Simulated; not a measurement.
# BFH4OSSn: harmonic frequencies at the relaxed geometry

At which frequencies does BFH4OSSn vibrate? Wanted for BFH4OSSn: harmonic frequencies at the relaxed geometry.

Program: an electronic-structure code through its Python package. Level of theory: CAM-B3LYP/def2-SVP. These are calculated values, not measurements.

### 1 Starting point

Bond lengths: O1–B2 1.466 Å, B2–F3 1.433 Å, B2–S4 1.836 Å, S4–Sn5 2.458 Å, O1–H6 1.022 Å, Sn5–H7 1.722 Å, Sn5–H8 1.731 Å, Sn5–H9 1.809 Å. Angles: O1–B2–F3 118.7°, O1–B2–S4 121.4°, F3–B2–S4 119.8°, B2–O1–H6 103.4°, B2–S4–Sn5 91.5°, S4–Sn5–H7 111.0°, S4–Sn5–H8 109.0°, S4–Sn5–H9 108.7°, H7–Sn5–H8 111.4°, H7–Sn5–H9 109.1°, H8–Sn5–H9 107.6°.

bfh4ossn.xyz, read by the script:

```xyz
9

O     2.31070    0.52760    0.26510
B     1.47690   -0.45530   -0.43310
F     1.66060   -1.84650   -0.14070
S     0.27890    0.05370   -1.72740
Sn   -1.54370    0.17590   -0.08320
H     1.72810    0.81420    1.05500
H    -3.02210    0.64130   -0.83440
H    -1.69290   -1.35700    0.70600
H    -1.10800    1.39980    1.17550
```

### 2 The script

Contents of freq.py:

```python
# -*- coding: utf-8 -*-
"""Vibrations and zero-point energy of BFH4OSSn."""

import itertools

import dft
from ase import Atoms
from ase.data import atomic_numbers, covalent_radii
from ase.thermochemistry import IdealGasThermo
import numpy as np

system = dft.Crystal.molecule_from_extxyz("bfh4ossn.xyz")

calc = (
    system.calculation()
    .basis(gaussian="def2-SVP")
    .functional("cam_b3lyp")
    .scf(lower_state_search="light")
)
symbols = [site.symbol for site in system.cartesian_sites]
start = np.array([site.position_ang for site in system.cartesian_sites], dtype=float)
data = calc.relax(force_tolerance=0.003).run(threads=1, pin="off").report
end = np.array(data["positions_ang"])

# pairs closer than 1.2 times the sum of covalent radii, before or after
radius = [covalent_radii[atomic_numbers[s]] for s in symbols]
span = lambda where, i, j: np.linalg.norm(where[i] - where[j])
bonded = [(i, j) for i, j in itertools.combinations(range(len(symbols)), 2) if min(span(start, i, j), span(end, i, j)) < 1.2 * (radius[i] + radius[j])]
print("pair        before    after (A)")
for i, j in bonded:
    print(f"{symbols[i]}{i}-{symbols[j]}{j}".ljust(10), f"{span(start, i, j):8.4f} {span(end, i, j):8.4f}")
for first, second in list(itertools.combinations(bonded, 2)):
    shared = set(first) & set(second)
    if shared and symbols[(j := shared.pop())] != "H":
        i, k = sorted((set(first) | set(second)) - {j})
        u, v = end[i] - end[j], end[k] - end[j]
        angle = np.degrees(np.arccos(np.clip(u @ v / np.linalg.norm(u) / np.linalg.norm(v), -1, 1)))
        print(f"final angle {symbols[i]}{i}-{symbols[j]}{j}-{symbols[k]}{k}: {angle:.2f} deg")

# frequencies need a stationary point, so they are taken at the relaxed geometry
minimum = dft.Crystal.molecule()
for symbol, place in zip(symbols, end):
    minimum = minimum.atom(symbol, place.tolist())
vibrating = (
    minimum.calculation()
    .basis(gaussian="def2-SVP")
    .functional("cam_b3lyp")
    .scf(lower_state_search="light")
    .phonons(temperatures=(200, 600, 100))
)
vib = vibrating.run(threads=1, pin="off").report["vibrations"]
sums = vib["harmonic_sums"]
modes = [m["omega_inv_cm"] for m in sums["modes_at_gamma"] if m["rigid_motion"] == "no"]
print("frequencies (1/cm):", " ".join(f"{w:.0f}" for w in modes))
print("imaginary modes:", sum(w < 0 for w in modes), " zero-point energy:", round(sums["zero_point_energy_ev"], 4), "eV")
# rigid rotor and ideal gas, symmetry number taken as one
gas = IdealGasThermo(vib_energies=[w / 8065.544 for w in modes if w > 0], geometry="linear" if len(modes) == 3 * len(symbols) - 5 else "nonlinear",
                     atoms=Atoms(symbols, positions=end), symmetrynumber=1, spin=0.0)
print(f"H(298 K) - E = {gas.get_enthalpy(298.15, verbose=False):.4f} eV")
print(f"S(298 K, 1 bar) = {96485.33 * gas.get_entropy(298.15, 1e5, verbose=False):.1f} J/(mol K) with symmetry number 1")
```

### 3 The calls as engine input

The package turns the script's settings into the engine's input (first run):

```yaml
crystal:
  periodic: [false, false, false]
  atoms:
    - { symbol: O, position_ang: [2.3107, 0.5276, 0.2651] }
    - { symbol: B, position_ang: [1.4769, -0.4553, -0.4331] }
    - { symbol: F, position_ang: [1.6606, -1.8465, -0.1407] }
    - { symbol: S, position_ang: [0.2789, 0.0537, -1.7274] }
    - { symbol: Sn, position_ang: [-1.5437, 0.1759, -0.0832] }
    - { symbol: H, position_ang: [1.7281, 0.8142, 1.055] }
    - { symbol: H, position_ang: [-3.0221, 0.6413, -0.8344] }
    - { symbol: H, position_ang: [-1.6929, -1.357, 0.706] }
    - { symbol: H, position_ang: [-1.108, 1.3998, 1.1755] }
basis:
  gaussian:
    orbitals: def2-SVP
hamiltonian:
  xc: cam_b3lyp
scf:
  lower_state_search: light
relax:
  f_tol: 0.003
```

### 4 The run

The run is started by

```console
python freq.py
```

Log:

```text
pair        before    after (A)
O0-B1        1.4659   1.3444
O0-H5        1.0225   0.9634
B1-F2        1.4334   1.3344
B1-S3        1.8356   1.8180
S3-Sn4       2.4577   2.4430
Sn4-H6       1.7224   1.7061
Sn4-H7       1.7306   1.7030
Sn4-H8       1.8089   1.7030
final angle B1-O0-H5: 114.29 deg
final angle O0-B1-F2: 116.70 deg
final angle O0-B1-S3: 123.25 deg
final angle F2-B1-S3: 120.05 deg
final angle B1-S3-Sn4: 98.62 deg
final angle S3-Sn4-H6: 103.68 deg
final angle S3-Sn4-H7: 108.86 deg
final angle S3-Sn4-H8: 108.87 deg
final angle H6-Sn4-H7: 111.40 deg
final angle H6-Sn4-H8: 111.40 deg
final angle H7-Sn4-H8: 112.23 deg
frequencies (1/cm): 56 90 120 269 406 417 479 500 535 585 675 711 731 732 971 1263 1460 1971 1978 1979 3908
imaginary modes: 0  zero-point energy: 1.2297 eV
H(298 K) - E = 1.4592 eV
S(298 K, 1 bar) = 372.5 J/(mol K) with symmetry number 1
```

Wall time 8.2 min (1 thread of Arm Neoverse V1, shared host); peak memory 0.43 GiB.

### 5 Inputs of later runs

The engine's inputs for the other runs:

Run 2, against run 1:

```diff
@@ -4,9 +4,9 @@
-    - { symbol: O, position_ang: [2.3107, 0.5276, 0.2651] }
-    - { symbol: B, position_ang: [1.4769, -0.4553, -0.4331] }
-    - { symbol: F, position_ang: [1.6606, -1.8465, -0.1407] }
-    - { symbol: S, position_ang: [0.2789, 0.0537, -1.7274] }
-    - { symbol: Sn, position_ang: [-1.5437, 0.1759, -0.0832] }
-    - { symbol: H, position_ang: [1.7281, 0.8142, 1.055] }
-    - { symbol: H, position_ang: [-3.0221, 0.6413, -0.8344] }
-    - { symbol: H, position_ang: [-1.6929, -1.357, 0.706] }
-    - { symbol: H, position_ang: [-1.108, 1.3998, 1.1755] }
+    - { symbol: O, position_ang: [2.790514325036429, 0.016257836989823637, 0.08927129424926884] }
+    - { symbol: B, position_ang: [1.4515683460123003, -0.08250834387318053, 0.15946378315221504] }
+    - { symbol: F, position_ang: [0.9574948394423689, -0.8589794492368006, 1.1257156447468242] }
+    - { symbol: S, position_ang: [0.327335187378368, 0.7783088801107158, -0.9808646977841873] }
+    - { symbol: Sn, position_ang: [-1.796204825377787, -0.013542734557481366, -0.06886599017033546] }
+    - { symbol: H, position_ang: [3.1092633421958724, 0.5845536123196953, -0.6203694395311853] }
+    - { symbol: H, position_ang: [-2.9651885143200665, 0.7266440173164973, -1.0671050032568243] }
+    - { symbol: H, position_ang: [-1.8526951595098187, -1.7106239557988032, -0.19915769972593822] }
+    - { symbol: H, position_ang: [-1.9335875408576677, 0.5135901367295331, 1.5447121083201618] }
@@ -20,2 +20,5 @@
-relax:
-  f_tol: 0.003
+phonons:
+  temperatures:
+    t_min: 200.0
+    t_max: 600.0
+    t_step: 100.0
```

### 6 The engine's runs

One row for each of the 2 runs:

| run | kind of run | energy from run 2 (eV) | SCF cycles in all | CPU time (s) |
| --- | --- | --- | --- | --- |
| 1 | relaxation | 0.0000 | 188 | 210 |
| 2 | phonons | 0.0000 | 341 | 290 |

### 7 Path of the relaxation of run 1

The steps of the relaxation:

| step | E - E(step 1) (eV) | largest force component (eV/Å) |
| --- | --- | --- |
| 1 | 0.0000 | 3.6233 |
| 2 | -0.3930 | 1.6808 |
| 3 | -0.4665 | 1.9381 |
| 4 | -0.7359 | 0.7088 |
| 5 | -0.8440 | 1.5641 |
| 6 | -1.0864 | 0.5143 |
| 7 | -1.1733 | 0.3211 |
| 8 | -1.2060 | 1.1268 |
| 9 | -1.2294 | 1.0571 |
| 10 | -1.2799 | 0.6903 |
| 11 | -1.3192 | 0.4730 |
| 12 | -1.3268 | 0.6469 |
| 13 | -1.3889 | 0.3371 |
| 14 | -1.4107 | 0.2386 |
| 15 | -1.4250 | 0.1137 |
| 16 | -1.4190 | 0.1921 |
| 17 | -1.4283 | 0.0711 |
| 18 | -1.4317 | 0.0713 |
| 19 | -1.4319 | 0.0812 |
| 20 | -1.4325 | 0.1296 |
| 21 | -1.4325 | 0.0661 |
| 22 | -1.4329 | 0.0034 |
| 23 | -1.4329 | 0.0028 |

Step 1 is the start. Step 16 was tried and not accepted.

Before: Bond lengths: O1–B2 1.466 Å, B2–F3 1.433 Å, B2–S4 1.836 Å, S4–Sn5 2.458 Å, O1–H6 1.022 Å, Sn5–H7 1.722 Å, Sn5–H8 1.731 Å, Sn5–H9 1.809 Å. Angles: O1–B2–F3 118.7°, O1–B2–S4 121.4°, F3–B2–S4 119.8°, B2–O1–H6 103.4°, B2–S4–Sn5 91.5°, S4–Sn5–H7 111.0°, S4–Sn5–H8 109.0°, S4–Sn5–H9 108.7°, H7–Sn5–H8 111.4°, H7–Sn5–H9 109.1°, H8–Sn5–H9 107.6°.

After: Bond lengths: O1–B2 1.344 Å, B2–F3 1.334 Å, B2–S4 1.818 Å, S4–Sn5 2.443 Å, O1–H6 0.963 Å, Sn5–H7 1.706 Å, Sn5–H8 1.703 Å, Sn5–H9 1.703 Å. Angles: O1–B2–F3 116.7°, O1–B2–S4 123.3°, F3–B2–S4 120.0°, B2–O1–H6 114.3°, B2–S4–Sn5 98.6°, S4–Sn5–H7 103.7°, S4–Sn5–H8 108.9°, S4–Sn5–H9 108.9°, H7–Sn5–H8 111.4°, H7–Sn5–H9 111.4°, H8–Sn5–H9 112.2°.

### 8 Vibrations

Frequencies (cm⁻¹; negative: imaginary): 56, 90, 120, 269, 406, 417, 479, 500, 535, 585, 675, 711, 731, 732, 971, 1263, 1460, 1971, 1978, 1979, 3908.

### 9 Summary of results

| quantity | value |
| --- | --- |
| runs compared | 2 |
| moves of the relaxation of run 1 | 21 |
| energy gained in run 1 | 1.433 eV |
| last largest force component of run 1 | 0.0028 eV/Å |
| highest frequency | 3908 cm⁻¹ |
| imaginary modes | 0 |
| zero-point energy | 1.230 eV |

What this shows: Run 1: After 21 moves the largest shift is 2.183 Å, of atom 6 (H). So large a move can change the bonding: the results belong to the relaxed structure. All frequencies are real, so the geometry is a minimum. The values are harmonic; measured fundamentals also hold anharmonic shifts, mostly downward for stretches. Notes:
- The frequencies are harmonic and unscaled, in a modest basis.
- def2 sets replace the cores of elements past krypton by effective core potentials.
- The entropy takes a symmetry number of 1; a symmetric molecule's is lower by R ln(sigma).
